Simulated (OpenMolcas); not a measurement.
# CH3ClFIn (SMILES [CH3][In]([F])[Cl]), step by step

We compute a series of 9 runs (UHF/def2-SVP, CASSCF(2,2)/def2-SVP, CASPT2(2,2)/def2-SVP, CASPT2[IPEA 0](2,2)/def2-SVP, SC-NEVPT2(2,2)/def2-SVP, PC-NEVPT2(2,2)/def2-SVP, MC-PDFT[tPBE](2,2)/def2-SVP, MC-PDFT[ftPBE](2,2)/def2-SVP, and more) of CH3ClFIn. 

The calculation is run with OpenMolcas 26.06.

### 1 Starting point

CH3ClFIn: 7 atoms, total charge 0, spin state singlet. As SMILES, `[CH3][In]([F])[Cl]`. The In2–Cl4 distance was set to 4.168 Å, away from the relaxed value. At this shape a bond of the SMILES string is far longer than usual.

Bond lengths: C1–In2 2.122 Å, In2–F3 1.947 Å, C1–H5 1.089 Å, C1–H6 1.090 Å, C1–H7 1.088 Å. Angles: C1–In2–F3 121.8°, In2–C1–H5 109.1°, In2–C1–H6 108.9°, In2–C1–H7 109.1°, H5–C1–H6 109.2°, H5–C1–H7 110.4°, H6–C1–H7 110.2°.

### 2 The energy at UHF/def2-SVP (core potential) (run 1)

The input, step1.input:

```
>>> EXPORT MOLCAS_PRINT=2
&GATEWAY
BasLib
$CurrDir
Coord
7
angstrom
C        0.504720       2.457480       1.028260
In       1.286520       0.659980       0.216660
F        3.201520       0.380580       0.000460
Cl      -0.728400      -2.728700      -1.135500
H       -0.217380       2.879080       0.330160
H        0.004220       2.231780       1.969460
H        1.321820       3.156480       1.196160
Basis
def2-SVP
Group
NoSym
&SEWARD
&SCF
UHF
Scramble
0.25
PrOrbitals
0
```

The basis set def2-SVP is read from a file made from the Basis Set Exchange's data (not shown).

On the command line:

```console
$ export MOLCAS_MEM=1860
$ pymolcas step1.input > step1.log
```

Standard output:

```text
--- Start Module: gateway ---
[...]
--- Stop Module: gateway /rc=_RC_ALL_IS_WELL_ ---
--- Start Module: seward ---
[...]
      Basis functions           87
--- Stop Module: seward /rc=_RC_ALL_IS_WELL_ ---
[...]
--- Start Module: scf ---
[...]
       Convergence after  32 Iterations
[...]
::    Total SCF energy                               -787.4742779828
[...]
      Total spin, S                                     0.6037266496
[...]
      Total electronic charge=   56.000000
      Total            charge=   -0.000000
[...]
      Dipole Moment (debye):
      Origin of the operator (angstrom)=    1.0351    0.1385    0.0058
                   X= -2.9723E+00               Y=  1.5490E+00               Z=  8.1368E-01           Total=  3.4491E+00
      Quadrupole Moment (debye*angstrom):
[...]
--- Stop Module: scf /rc=_RC_ALL_IS_WELL_ ---
[...]
```

It took 13 s on 1 thread of Arm Neoverse V1, shared host; peak memory 0.48 GiB.

### 3 The energy at CASSCF(2,2)/def2-SVP (core potential) (run 2)

The input, step2.input:

```
* CH3ClFIn CASSCF

&GATEWAY
 BASLIB = $CurrDir
 COORD
 7
 angstrom
 C        0.504720       2.457480       1.028260
 In       1.286520       0.659980       0.216660
 F        3.201520       0.380580       0.000460
 Cl      -0.728400      -2.728700      -1.135500
 H       -0.217380       2.879080       0.330160
 H        0.004220       2.231780       1.969460
 H        1.321820       3.156480       1.196160
 BASIS = def2-SVP
 GROUP = NoSym

&SEWARD

&RASSCF
 FILEORB = $CurrDir/step1.UnaOrb
 SPIN = 1
 NACTEL = 2 0 0
 INACTIVE = 27
 RAS2 = 2
 ORBLISTING = Nothing
 ORBAPPEAR = Compact
```

The basis set def2-SVP is read from a file made from the Basis Set Exchange's data (not shown).

On the command line:

```console
$ export MOLCAS_MEM=1860
$ pymolcas step2.input > step2.log
```

Standard output:

```text
--- Start Module: gateway ---
[...]
--- Stop Module: gateway /rc=_RC_ALL_IS_WELL_ ---
--- Start Module: seward ---
[...]
      Basis functions           87
--- Stop Module: seward /rc=_RC_ALL_IS_WELL_ ---
[...]
--- Start Module: rasscf ---
[...]
      Number of active orbitals                  2
[...]
      Spin quantum number                      0.0
[...]
      Active orbitals                            2
[...]
      Number of CSFs                             3
[...]
      Number of root(s) required                 1
[...]
      Convergence after 17 iterations
[...]
      printout of CI-coefficients larger than  0.05 for root  1
      energy=    -787.473527
      conf/sym  11     Coeff  Weight
             1  20  -0.86519 0.74855
             3  02   0.50145 0.25145
      Natural orbitals and occupation numbers for root  1
      sym 1:   1.497099   0.502901
      ************************************************************************************************************************
      *                                                    Final results                                                     *
[...]
::    RASSCF root number  1 Total energy:   -787.47352709
[...]
      Total electronic charge=   56.000000
      Total            charge=   -0.000000
[...]
      Dipole Moment (debye):
      Origin of the operator (angstrom)=    1.0351    0.1385    0.0058
                   X= -2.4767E+00               Y=  2.4588E+00               Z=  1.1786E+00           Total=  3.6835E+00
      Quadrupole Moment (debye*angstrom):
[...]
--- Stop Module: rasscf /rc=_RC_ALL_IS_WELL_ ---
[...]
```

Wall time 9.9 s (1 thread of Arm Neoverse V1, shared host); peak memory 0.48 GiB.

Runs 3 to 8 aren't shown in full; the table further down has their settings and results.

### 4 The energy at MRCI(2,2)/def2-SVP (core potential) (run 9)

The input, step9.inp:

```
* CH3ClFIn MRCI

&GATEWAY
  BasLib = $CurrDir
  Coord
  7
  angstrom
  C        0.504720       2.457480       1.028260
  In       1.286520       0.659980       0.216660
  F        3.201520       0.380580       0.000460
  Cl      -0.728400      -2.728700      -1.135500
  H       -0.217380       2.879080       0.330160
  H        0.004220       2.231780       1.969460
  H        1.321820       3.156480       1.196160
  Basis = def2-SVP
  Group = NoSym

&SEWARD

&RASSCF
  FileOrb = $CurrDir/step2.RasOrb
  Spin = 1
  Nactel = 2 0 0
  Inactive = 27
  Ras2 = 2
  OrbListing = Nothing
  OrbAppear = Compact

&MOTRA
  LumOrb
  Frozen = 11

&GUGA
  Electrons = 34
  Spin = 1
  Inactive = 16
  Active = 2
  CIAll = 1

&MRCI
  SDCI
```

The basis set def2-SVP is read from a file made from the Basis Set Exchange's data (not shown).

On the command line:

```console
$ export MOLCAS_MEM=1860
$ pymolcas step9.inp > step9.log
```

Standard output:

```text
--- Start Module: gateway ---
[...]
--- Stop Module: gateway /rc=_RC_ALL_IS_WELL_ ---
[...]
      Basis functions           87
[...]
      Number of active orbitals                  2
[...]
      Spin quantum number                      0.0
[...]
      Active orbitals                            2
[...]
      Number of CSFs                             3
[...]
      Number of root(s) required                 1
[...]
      Convergence after  4 iterations
[...]
      printout of CI-coefficients larger than  0.05 for root  1
      energy=    -787.473527
      conf/sym  11     Coeff  Weight
             1  20  -0.86519 0.74855
             3  02   0.50145 0.25145
      Natural orbitals and occupation numbers for root  1
      sym 1:   1.497100   0.502900
      ************************************************************************************************************************
      *                                                    Final results                                                     *
[...]
::    RASSCF root number  1 Total energy:   -787.47352709
[...]
      Dipole Moment (debye):
      Origin of the operator (angstrom)=    1.0351    0.1385    0.0058
                   X= -2.4766E+00               Y=  2.4588E+00               Z=  1.1786E+00           Total=  3.6835E+00
      Quadrupole Moment (debye*angstrom):
[...]
      *** WARNING: Default frozen orbitals is overwritten by user input.
      *** Default values:   7
[...]
--- Start Module: guga ---
[...]
--- Stop Module: guga /rc=_RC_ALL_IS_WELL_ ---
--- Start Module: mrci ---
[...]
       (But an ACPF correction will be computed)
       USE THE DEFAULT ACPF G-VALUE GFAC=   5.8823529411764705E-002
[...]
                      CI ENERGY:  -787.96251319
[...]
                ACPF CORRECTION:    -0.06495753
[...]
      Total electronic charge=   56.000000
      Total            charge=    0.000000
[...]
     ACPF CORRECTION:     -0.06495753
[...]
  CI State   1     Total energy:   -787.96251319     QDav:     -0.06959520     QACPF:     -0.06495753
[...]
--- Stop Module: mrci /rc=_RC_ALL_IS_WELL_ ---
[...]
```

Run time: 96 s. Hardware: 1 thread of Arm Neoverse V1, shared host; peak memory 0.48 GiB.

### 5 Overview of the runs

```
run                                          level  scramble           active rule  energy (Eh)  dipole moment (D) of the reference  wall time
  1                  UHF/def2-SVP (core potential)      0.25                     –  -787.474278                                3.45       13 s
  2          CASSCF(2,2)/def2-SVP (core potential)         –  uhf natural orbitals  -787.473527                                3.68      9.9 s
  3          CASPT2(2,2)/def2-SVP (core potential)         –  uhf natural orbitals  -787.999560                                3.68      7.2 s
  4  CASPT2[IPEA 0](2,2)/def2-SVP (core potential)         –  uhf natural orbitals  -788.003758                                3.68      7.5 s
  5       SC-NEVPT2(2,2)/def2-SVP (core potential)         –  uhf natural orbitals  -787.997811                                3.68      6.9 s
  6       PC-NEVPT2(2,2)/def2-SVP (core potential)         –  uhf natural orbitals  -787.997874                                3.68      6.9 s
  7   MC-PDFT[tPBE](2,2)/def2-SVP (core potential)         –  uhf natural orbitals  -789.388268                                3.68      6.9 s
  8  MC-PDFT[ftPBE](2,2)/def2-SVP (core potential)         –  uhf natural orbitals  -789.578147                                3.68      6.6 s
  9            MRCI(2,2)/def2-SVP (core potential)         –  uhf natural orbitals  -787.962513                                3.68       96 s
```

### 6 What came out

| quantity | value |
| --- | --- |
| run 9, MRCI(2,2)/def2-SVP: total energy | -787.96251 Eh |
| run 9, MRCI(2,2)/def2-SVP: dipole moment (CASSCF density) | 3.68 D |

**Reading.** Active-space methods hold only the correlation inside their space unless a perturbation or CI step follows. Spin contamination of the reference: run 1 ⟨S²⟩ = 0.97. Where it is this large, the reference is a mixture of spin states, and values that rest on it are in doubt. All runs together took 2.7 min, the longest 96 s.
